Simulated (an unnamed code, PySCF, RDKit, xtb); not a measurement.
**Which structure has the formula CH2FGaIn?**

Only the formula CH2FGaIn is given (odd number of electrons). Aim: find the structure of lowest free energy at 298.15 K, then its properties.

The funnel: GFN2-xTB relaxations, single points with a density functional, relaxations at PBE0-D3(BJ)/def2-SVP, harmonic vibrations, and a last energy at a higher level. All values are calculated.

6 further runs of the same task are left out: 1 that didn't finish, 5 set aside as unsound or not needed.

## 1. Possible bonding patterns

All bonding patterns within simple valence rules are listed by program: one Lewis structure each, at most two rings and one unusual centre or charged pair. O–O, O–halogen and N–halogen bonds and N–N–N chains are not drawn. That gives 46 candidates.

c033 [F][Ga]1[CH2][In]1; c064 F[C]1[GaH][InH]1; c080 [F][InH][CH][Ga]; c095 F[CH][InH][Ga]; c165 [F][In]1[CH][GaH]1; c207 F[C]([Ga])[InH2]; c209 [F][In]1[CH2][Ga]1; c258 [CH2-][Ga+][In][F]; c263 F[C@H]([Ga])[InH]; c268 F[C]([GaH2])[In]; c280 [CH][In][GaH][F]; c326 F[C][Ga][InH2]; c338 F[C@@H]1[GaH][In]1; c361 F[C-]([GaH])[InH+]; c377 [F][In][C][GaH2]; c439 [F][GaH][C][InH]; c463 F[CH2][In][Ga]; c515 [CH2-][In+][Ga][F]; c584 [F][Ga@@H-]1[CH][In+]1; c610 F[C]1[Ga+][InH2-]1; c612 [CH][Ga][InH][F]; c613 [CH][In]([F])[GaH]; c683 [F][GaH][CH][In]; c688 [F][In+][CH-][GaH]; c697 F[CH-][Ga+][InH]; c704 [CH][GaH][In][F]; c749 F[C][GaH][InH]; c762 F[C]1[GaH2-][In+]1; c766 [F][Ga][CH2][In]; c844 [F][Ga][CH-][InH+]; c849 F[C][In][GaH2]; c851 F[CH][GaH][In]; c852 F[C@H]([GaH])[In]; c855 F[CH2][Ga][In]; c877 [CH2][Ga]([F])[In]; c887 [CH][InH][Ga][F]; c902 [F][Ga][C][InH2]; c903 [F][InH][C][GaH]; c915 [F][Ga]1[CH][InH]1; c919 [F][In@@H-]1[CH][Ga+]1; and 6 more.

Candidates are built by distance geometry, with a force field where one applies, in up to four conformers (letters a to d). 10 starts with atoms placed at random are added, to find patterns that the rules miss.

## 2. Search with GFN2-xTB

All 145 starts are relaxed the same way. One of them, c659 (atoms placed at random), in full:

start.xyz

```xyz
6
c659
C      1.284780    -0.550230    -0.134720
F     -0.154510     1.147360    -0.221390
Ga     0.505890    -1.050260     1.459030
In    -0.135680    -0.878010    -1.853720
H      1.534010     0.657160    -0.803590
H      0.069740     0.384250    -0.664900
```

Launch:

```sh
$ xtb start.xyz --gfn 2 --opt --uhf 1
```

Output (excerpt; [...] marks lines left out):

```text
* xtb version 6.7.1
[...]
          :  # basis functions                  30          :
[...]
          :  # electrons                        19          :
[...]
          :  Hamiltonian                  GFN2-xTB          :
[...]
          :  net charge                          0          :
          :  unpaired electrons                  1          :
[...]
   *** convergence criteria satisfied after 12 iterations ***
[...]
   *** GEOMETRY OPTIMIZATION CONVERGED AFTER 38 ITERATIONS ***
[...]
   *** convergence criteria satisfied after 3 iterations ***
[...]
         ::                     SUMMARY                     ::
         :::::::::::::::::::::::::::::::::::::::::::::::::::::
         :: total energy             -10.360151897684 Eh    ::
         :: gradient norm              0.000317501716 Eh/a0 ::
         :: HOMO-LUMO gap              3.332201810356 eV    ::
         ::.................................................::
         :: SCC energy               -10.391827914589 Eh    ::
         :: -> isotropic ES            0.038227945011 Eh    ::
         :: -> anisotropic ES          0.002714580885 Eh    ::
         :: -> anisotropic XC          0.001857362384 Eh    ::
         :: -> dispersion             -0.004028166317 Eh    ::
         :: repulsion energy           0.031676016905 Eh    ::
         :: add. restraining           0.000000000000 Eh    ::
         :: total charge              -0.000000000000 e     ::
         :::::::::::::::::::::::::::::::::::::::::::::::::::::
[...]
        10        1.0000           -0.2916110              -7.9351 (HOMO)
        11                         -0.1691548              -4.6029 (LUMO)
[...]
     #   Z          covCN         q      C6AA      α(0)
     1   6          3.335    -0.267    32.229     8.994
     2   9          1.015    -0.411    13.651     4.366
     3  31          1.539     0.270   221.415    33.986
     4  49          1.211     0.396   478.152    55.970
     5   1          0.922     0.006     2.955     2.689
     6   1          0.922     0.006     2.959     2.690
[...]
     #   Z sym  total        # sym  WBO       # sym  WBO       # sym  WBO
 ---------------------------------------------------------------------------
     1   6      3.264 --     5      0.928     6      0.926     3      0.766
                             4      0.614
     2   9      1.068 --     3      0.720     4      0.315
     3  31      1.635 --     1      0.766     2      0.720
     4  49      1.058 --     1      0.614     2      0.315
     5   1      1.000 --     1      0.928
     6   1      1.000 --     1      0.926
 ---------------------------------------------------------------------------
[...]
molecular dipole:
                 x           y           z       tot (Debye)
 q only:        0.118      -0.171      -0.822
   full:        0.416      -0.043      -0.745       2.172
molecular quadrupole (traceless):
[...]
          | TOTAL ENERGY              -10.360151897684 Eh   |
          | GRADIENT NORM               0.000317501716 Eh/α |
          | HOMO-LUMO GAP               3.332201810356 eV   |
           -------------------------------------------------
[...]
```

## 3. What the search left

143 of the 145 relaxations converged; 80 ended on a minimum already found. 63 distinct structures remain, the lowest 22 here:

| label | start | SMILES after | spin | energy (kcal/mol) | note |
| --- | --- | --- | --- | --- | --- |
| c033a | drawn and random | [F][Ga][CH2][In] | doublet | 0.0 | bonds changed |
| c939b | drawn | [CH2][In].[F][Ga] | doublet | 20.8 | fell apart |
| c939d | drawn | [CH2][In].[F][Ga] | doublet | 20.8 | fell apart |
| c877a | drawn | [CH2-][Ga+][In][F] | doublet | 21.3 | bonds changed |
| c515d | drawn | [CH2][In].[F][Ga] | doublet | 21.3 | fell apart |
| c258a | drawn | [CH2-][Ga+][In][F] | doublet | 21.5 |  |
| c877b | drawn | [F][Ga]1[CH2][In]1 | doublet | 29.6 | bonds changed |
| c584b | drawn and random | [F][GaH][CH][In] | doublet | 45.1 | bonds changed |
| c688b | drawn | [F][GaH][CH][In] | doublet | 45.1 | bonds changed |
| c993a | drawn | [F][GaH][CH][In] | doublet | 51.1 | bonds changed |
| c612a | drawn | [CH][GaH][F][In] ‡ | doublet | 57.0 | bonds changed |
| c704d | drawn | [CH][GaH][F][In] ‡ | doublet | 57.8 | bonds changed |
| c852a | drawn and random | F[C@H]([Ga])[In].[H] | doublet | 60.3 | loosely bound |
| c919a | drawn | [F][Ga][CH][InH] ‡ | doublet | 61.2 | bonds changed |
| c855b | drawn | F[CH2][Ga][In] | doublet | 64.8 |  |
| c463b | drawn | F[CH2][In][Ga] | doublet | 65.1 |  |
| c849a | drawn | F[C@H]([GaH])[In] | doublet | 65.3 | bonds changed |
| c943b | drawn | F[C@H]([Ga])[InH] | doublet | 65.6 | bonds changed |
| c263a | drawn | F[C@H]([Ga])[InH] | doublet | 65.6 |  |
| c095b | drawn | F[C@H]([Ga])[InH] | doublet | 65.7 | bonds changed |
| c852b | drawn | F[C@H]([GaH])[In] | doublet | 65.7 |  |
| c915b | drawn | [F][Ga][CH][InH] ‡ | doublet | 66.0 | bonds changed |

‡ marks the bonded skeleton alone, with all bonds drawn single: no Lewis structure was assigned that passes a check against the bond lengths.

GFN2-xTB has no spin polarisation, so it can't rank spin states and is rough for open shells.

## 4. Second filter: single points

A choice of the minima (the low ones first, few conformers of a pattern, up to a cap) and the lowest that fell apart get a single point at r2SCAN-D4/def2-SVP on the tight-binding geometry, and one at HF/STO-3G for comparison. The first, c033a:

input.yaml

```yaml
crystal:
  periodic: [false, false, false]
  atoms:
    - {symbol: C, position_ang: [-0.784510, -1.257062, -1.174015]}
    - {symbol: F, position_ang: [-2.203776, -0.102664, 1.143902]}
    - {symbol: Ga, position_ang: [-0.334908, -0.882514, 0.954633]}
    - {symbol: In, position_ang: [-3.094088, -0.370027, -1.214191]}
    - {symbol: H, position_ang: [-0.610168, -2.334832, -1.355529]}
    - {symbol: H, position_ang: [0.004588, -0.750663, -1.762145]}
basis:
  gaussian:
    orbitals: def2-SVP
hamiltonian:
  xc: r2scan
  dispersion: d4
output: {orbitals: {seedname: orbitals}}
magnetization:
  spin_polarized: true
  initial_magnetization: 1
scf:
  lower_state_search: "off"
total_charge: 0
```

Launch:

```sh
$ dft run input.yaml --threads 2 --pin off --max-ram 4350MiB --events-out events.jsonl --progress --plain --runs-dir runs
```

Output (excerpt; [...] marks lines left out):

```text
Warning: RAYON_NUM_THREADS=2 ignored (pool sized by the plan → 2); use --threads N
Functional definition: r2SCAN
  name "r2SCAN"
[...]
1093 factors; their error is unknown
[...]
mean field -61328.91987639 eV, -2253.7962352223 hartree, gradient 8.6e-6 eV, S^2 0.765613; 0 other end points of the search recorded, 0 dependent functions left out
reference -61328.91989434 eV, -2253.7962358822 hartree; 35, 34 occupied and 61, 62 virtual orbitals, 1093 factors
Total energy: -61328.95500729 eV, -2253.7975262592 hartree
Checks for a lower state left out: stability, starts, cluster_reference, orbital_swaps, neighbouring_geometries, increment
```

It took 3.9 s on 2 threads of Arm Neoverse V2, shared host.

Relative energies in kcal/mol, each column from its lowest structure that stays in one piece:

| label | SMILES | spin | GFN2-xTB | HF/STO-3G | r2SCAN-D4/def2-SVP |
| --- | --- | --- | --- | --- | --- |
| c033a | [F][Ga][CH2][In] | doublet | 0.0 | 0.0 | 0.0 |
| c877a | [CH2-][Ga+][In][F] | doublet | 21.3 | 1.0 | 20.2 |
| c939b | [CH2][In].[F][Ga] | doublet | 20.8 | 24.1 | 24.3 |
| c258a | [CH2-][Ga+][In][F] | doublet | 21.5 | 11.8 | 25.2 |
| c877b | [F][Ga]1[CH2][In]1 | doublet | 29.6 | 11.9 | 31.9 |

## 5. Patterns that tight binding lost

Some ordinary bonding patterns rearranged or fell apart under GFN2-xTB. Their starts are relaxed at r2SCAN-D4/def2-SVP instead (label ending in r). The first, c064ar:

input.yaml

```yaml
crystal:
  periodic: [false, false, false]
  atoms:
    - {symbol: C, position_ang: [-1.760406, -0.097579, 0.088446]}
    - {symbol: F, position_ang: [-1.527873, 0.206651, 1.431488]}
    - {symbol: Ga, position_ang: [-0.049804, -1.408471, -0.060122]}
    - {symbol: In, position_ang: [-2.184332, -1.332666, -1.387974]}
    - {symbol: H, position_ang: [1.297186, -2.072341, -0.520387]}
    - {symbol: H, position_ang: [-2.714644, -1.068526, -3.095099]}
basis:
  gaussian: {orbitals: def2-SVP}
magnetization: {spin_polarized: true, initial_magnetization: 1}
hamiltonian: {xc: r2scan, dispersion: d4}
relax: {f_tol: 0.01}
output: {orbitals: {seedname: orbitals}}
```

Launch:

```sh
$ dft run input.yaml --threads 2 --pin off --max-ram 4350MiB --events-out events.jsonl --progress --plain --runs-dir runs
```

Output (excerpt; [...] marks lines left out):

```text
Warning: RAYON_NUM_THREADS=2 ignored (pool sized by the plan → 2); use --threads N
[...]
[... 2 set-up lines as earlier in the session ...]
[...]
1093 factors; their error is unknown
[...]
mean field -61323.40316618 eV, -2253.5934998616 hartree, gradient 3.7e-5 eV, S^2 0.762698; 3 other end points of the search recorded, 0 dependent functions left out
[...]
reference -61323.40318489 eV, -2253.5935005490 hartree; 35, 34 occupied and 61, 62 virtual orbitals, 1093 factors
relax step   1: F+E_penalty+E_count = -61323.43231802 eV  Δ(F+E_penalty+E_count) = +0.000e0 eV  max|allowed force component| = 3.696e0 eV/Å  Δτ_max = 0.0000 Å  (83 SCF iters, accepted)
[...]
relax step   5: F+E_penalty+E_count = -61324.96237011 eV  Δ(F+E_penalty+E_count) = -1.529e-1 eV  max|allowed force component| = 4.869e-1 eV/Å  Δτ_max = 0.1944 Å  (50 SCF iters, accepted)
[...]
1093 factors; their error is unknown
[...]
mean field -61325.04131831 eV, -2253.6537008420 hartree, gradient 1.3e-5 eV, S^2 0.773807; 4 other end points of the search recorded, 0 dependent functions left out
[...]
reference -61325.04133698 eV, -2253.6537015282 hartree; 35, 34 occupied and 61, 62 virtual orbitals, 1093 factors
Total energy: -61325.07000714 eV, -2253.6547551369 hartree
Atom 0 at    -1.279908    -0.315928     0.172691 Å, force    -0.000686     0.001100     0.000627 eV/Å
Atom 1 at    -1.969275     0.245336     1.148817 Å, force     0.001169    -0.001100    -0.000803 eV/Å
Atom 2 at     0.000508    -1.707431    -0.132611 Å, force    -0.002083     0.000395    -0.001033 eV/Å
Atom 3 at    -1.868712    -1.160159    -1.883468 Å, force     0.002081    -0.000440     0.001748 eV/Å
Atom 4 at     1.552384    -1.903547    -0.125256 Å, force     0.000255     0.000085     0.000046 eV/Å
Atom 5 at    -3.374869    -0.931204    -2.723822 Å, force    -0.000736    -0.000039    -0.000585 eV/Å
Dipole moment:     0.034607    -0.186640    -0.124399 e Å
```

Wall time 2.8 min (2 threads of Arm Neoverse V2, shared host).

Energies at r2SCAN-D4/def2-SVP after that relaxation, from the lowest structure of the screen (which was not relaxed at this level):

| label | SMILES | spin | energy (kcal/mol) |
| --- | --- | --- | --- |
| c064ar | F[C]1[GaH][InH]1 | doublet | 89.6 |
| c165ar | [F][In][CH][GaH] ‡ | doublet | 51.6 |
| c338ar | [F][CH][GaH][In] ‡ | doublet | 55.5 |

‡ marks the bonded skeleton alone, with all bonds drawn single: no Lewis structure was assigned that passes a check against the bond lengths.

## 6. Relaxing the best candidates

3 candidates are relaxed at PBE0-D3(BJ)/def2-SVP (chosen among the lowest in one piece). The first, c033a:

input.yaml

```yaml
crystal:
  periodic: [false, false, false]
  atoms:
    - symbol: C
      position_ang: [-0.784510, -1.257062, -1.174015]
    - symbol: F
      position_ang: [-2.203776, -0.102664, 1.143902]
    - symbol: Ga
      position_ang: [-0.334908, -0.882514, 0.954633]
    - symbol: In
      position_ang: [-3.094088, -0.370027, -1.214191]
    - symbol: H
      position_ang: [-0.610168, -2.334832, -1.355529]
    - symbol: H
      position_ang: [0.004588, -0.750663, -1.762145]
basis:
  gaussian:
    orbitals: def2-SVP
magnetization:
  spin_polarized: true
  initial_magnetization: 1
hamiltonian:
  xc: {name: PBE0}
  dispersion: d3bj
relax:
  f_tol: 0.003
```

Launch:

```sh
$ dft run input.yaml --threads 2 --pin off --max-ram 4350MiB --events-out events.jsonl --progress --plain --runs-dir runs
```

Output (excerpt; [...] marks lines left out):

```text
Warning: RAYON_NUM_THREADS=2 ignored (pool sized by the plan → 2); use --threads N
[...]
Functional definition: PBE0
  name "PBE0"
[...]
1118 factors; integrals over basis functions are off by at most 3.3e-4 eV
[...]
mean field -61318.17103802 eV, -2253.4012226980 hartree, gradient 7.4e-5 eV, S^2 0.763352; 0 other end points of the search recorded, 0 dependent functions left out
[...]
reference -61318.17106798 eV, -2253.4012237990 hartree; 35, 34 occupied and 61, 62 virtual orbitals, 1118 factors
relax step   1: F+E_penalty+E_count = -61318.30312827 eV  Δ(F+E_penalty+E_count) = +0.000e0 eV  max|allowed force component| = 1.753e0 eV/Å  Δτ_max = 0.0000 Å  (33 SCF iters, accepted)
[...]
relax step   7: F+E_penalty+E_count = -61318.68606647 eV  Δ(F+E_penalty+E_count) = -1.761e-5 eV  max|allowed force component| = 3.610e-3 eV/Å  Δτ_max = 0.0015 Å  (27 SCF iters, accepted)
[...]
1118 factors; integrals over basis functions are off by at most 4.8e-4 eV
mean field -61318.56574370 eV, -2253.4157278645 hartree, gradient 2.1e-5 eV, S^2 0.761165; 1 other end points of the search recorded, 0 dependent functions left out
[...]
reference -61318.56577309 eV, -2253.4157289444 hartree; 35, 34 occupied and 61, 62 virtual orbitals, 1118 factors
Total energy: -61318.68609822 eV, -2253.4201508114 hartree
Atom 0 at    -0.755600    -1.252928    -1.115109 Å, force     0.000143     0.000213     0.000363 eV/Å
Atom 1 at    -2.193418    -0.128372     1.065276 Å, force    -0.000209    -0.000032     0.000124 eV/Å
Atom 2 at    -0.440493    -0.866838     0.854117 Å, force     0.000444    -0.000037     0.000158 eV/Å
Atom 3 at    -2.943067    -0.399864    -1.106345 Å, force    -0.000138     0.000034    -0.000358 eV/Å
Atom 4 at    -0.658292    -2.331881    -1.344766 Å, force    -0.000221    -0.000343    -0.000055 eV/Å
Atom 5 at    -0.031992    -0.717880    -1.760518 Å, force    -0.000020     0.000165    -0.000232 eV/Å
Dipole moment:     0.068656    -0.097231    -0.271950 e Å
```

Run time: 48 s. Hardware: 2 threads of Arm Neoverse V2, shared host.

Energy change by step (eV): 0.0000, -0.3328, -0.3717, -0.3804, -0.3822, -0.3829, -0.3829, -0.3829.

After the run. Bond lengths: C1–Ga3 2.031 Å, F2–Ga3 1.914 Å, C1–In4 2.348 Å, F2–In4 2.313 Å, C1–H5 1.107 Å, C1–H6 1.107 Å. Angles: C1–Ga3–F2 92.2°, Ga3–C1–In4 94.1°, Ga3–F2–In4 98.5°, C1–In4–F2 75.2°, Ga3–C1–H5 111.9°, Ga3–C1–H6 111.8°, In4–C1–H5 115.9°, In4–C1–H6 115.8°, H5–C1–H6 107.0°.

## 7. Ranking at PBE0-D3(BJ)/def2-SVP

| label | spin | r2SCAN-D4/def2-SVP (kcal/mol) | PBE0-D3(BJ)/def2-SVP, relaxed (kcal/mol) | time | note |
| --- | --- | --- | --- | --- | --- |
| c033a | doublet | 0.0 | 0.0 | 48 s | rearranged to [CH2]1[Ga][F][In]1 ‡ |
| c877a | doublet | 20.2 | 16.5 | 66 s | rearranged to [CH2][Ga]1[F][In]1 ‡ |
| c258a | doublet | 25.2 | 16.5 | 83 s | same minimum as c877a |

‡ marks the bonded skeleton alone, with all bonds drawn single: no Lewis structure was assigned that passes a check against the bond lengths.

c033a: Bond lengths: C1–Ga3 2.031 Å, F2–Ga3 1.914 Å, C1–In4 2.348 Å, F2–In4 2.313 Å, C1–H5 1.107 Å, C1–H6 1.107 Å. Angles: C1–Ga3–F2 92.2°, Ga3–C1–In4 94.1°, Ga3–F2–In4 98.5°, C1–In4–F2 75.2°, Ga3–C1–H5 111.9°, Ga3–C1–H6 111.8°, In4–C1–H5 115.9°, In4–C1–H6 115.8°, H5–C1–H6 107.0°.

c877a: Bond lengths: C1–Ga3 1.968 Å, F2–Ga3 1.974 Å, Ga3–In4 2.837 Å, C1–H5 1.098 Å, C1–H6 1.100 Å. Angles: C1–Ga3–F2 99.7°, C1–Ga3–In4 152.2°, F2–Ga3–In4 52.5°, Ga3–C1–H5 123.9°, Ga3–C1–H6 122.4°, H5–C1–H6 113.7°.

c258a: Bond lengths: C1–Ga3 1.968 Å, F2–Ga3 1.974 Å, Ga3–In4 2.837 Å, C1–H5 1.100 Å, C1–H6 1.098 Å. Angles: C1–Ga3–F2 99.8°, C1–Ga3–In4 152.2°, F2–Ga3–In4 52.5°, Ga3–C1–H5 122.4°, Ga3–C1–H6 123.9°, H5–C1–H6 113.7°.

## 8. Are they minima? Harmonic frequencies

The lowest few in one piece go on as finalists. Harmonic vibrations at PBE0-D3(BJ)/def2-SVP test each finalist and give the zero-point energy and the thermal terms. The first, c033a:

input.yaml

```yaml
crystal:
  periodic: [false, false, false]
  atoms:
    - {symbol: C, position_ang: [-0.755600, -1.252928, -1.115109]}
    - {symbol: F, position_ang: [-2.193418, -0.128372, 1.065276]}
    - {symbol: Ga, position_ang: [-0.440493, -0.866838, 0.854117]}
    - {symbol: In, position_ang: [-2.943067, -0.399864, -1.106345]}
    - {symbol: H, position_ang: [-0.658292, -2.331881, -1.344766]}
    - {symbol: H, position_ang: [-0.031992, -0.717880, -1.760518]}
basis:
  gaussian:
    orbitals: def2-SVP
magnetization:
  spin_polarized: true
  initial_magnetization: 1
hamiltonian:
  xc: pbe0
  dispersion: d3bj
scf:
  lower_state_search: off
phonons: {}
```

Launch:

```sh
$ dft run input.yaml --threads 2 --pin off --max-ram 4350MiB --events-out events.jsonl --progress --plain --runs-dir runs
```

Output (excerpt; [...] marks lines left out):

```text
Warning: RAYON_NUM_THREADS=2 ignored (pool sized by the plan → 2); use --threads N
[... 2 set-up lines as earlier in the session ...]
[...]
1121 factors; integrals over basis functions are off by at most 4.5e-4 eV
[...]
mean field -61318.56576076 eV, -2253.4157284912 hartree, gradient 1.5e-6 eV, S^2 0.761165; 0 other end points of the search recorded, 0 dependent functions left out
[...]
reference -61318.56579014 eV, -2253.4157295710 hartree; 35, 34 occupied and 61, 62 virtual orbitals, 1121 factors
[...]
1121 factors; integrals over basis functions are off by at most 4.5e-4 eV
mean field -61318.56567739 eV, -2253.4157254273 hartree, gradient 1.2e-6 eV, S^2 0.761162; 0 other end points of the search recorded, 0 dependent functions left out
[...]
reference -61318.56570677 eV, -2253.4157265073 hartree; 35, 34 occupied and 61, 62 virtual orbitals, 1121 factors
[...]
reference -61318.56575382 eV, -2253.4157282361 hartree; 35, 34 occupied and 61, 62 virtual orbitals, 1121 factors
Total energy: -61318.68611527 eV, -2253.4201514381 hartree
Atom 0 at    -0.755600    -1.252928    -1.115109 Å, force     0.000120     0.000212     0.000369 eV/Å
Atom 1 at    -2.193418    -0.128372     1.065276 Å, force    -0.000220    -0.000035     0.000099 eV/Å
Atom 2 at    -0.440493    -0.866838     0.854117 Å, force     0.000452    -0.000036     0.000167 eV/Å
Atom 3 at    -2.943067    -0.399864    -1.106345 Å, force    -0.000125     0.000035    -0.000336 eV/Å
Atom 4 at    -0.658292    -2.331881    -1.344766 Å, force    -0.000214    -0.000334    -0.000060 eV/Å
Atom 5 at    -0.031992    -0.717880    -1.760518 Å, force    -0.000013     0.000159    -0.000239 eV/Å
Dipole moment:     0.068656    -0.097231    -0.271949 e Å
Vibrations: 53.57 175.60 228.85 329.18 354.82 447.25 465.66 601.73 770.36 1334.25 3042.16 3120.47 cm⁻¹, zero-point energy 0.677195 eV
Checks for a lower state left out: stability, starts, cluster_reference, orbital_swaps, neighbouring_geometries, increment
```

It took 1.9 min on 2 threads of Arm Neoverse V2, shared host.

## 9. Thermal terms of the finalists

At 298.15 K and 1 atm, ideal gas, rigid rotor and harmonic oscillator:

| label | SMILES | spin | point group | lowest mode (cm⁻¹) | zero-point (kcal/mol) | G − E (kcal/mol) |
| --- | --- | --- | --- | --- | --- | --- |
| c033a | [CH2]1[Ga][F][In]1 ‡ | doublet | Cs | 54 | 15.6 | -5.2 |
| c877a | [CH2][Ga]1[F][In]1 ‡ | doublet | Cs | 69 | 15.1 | -6.2 |

‡ marks the bonded skeleton alone, with all bonds drawn single: no Lewis structure was assigned that passes a check against the bond lengths.

(Part 1 of 2 ends here.)
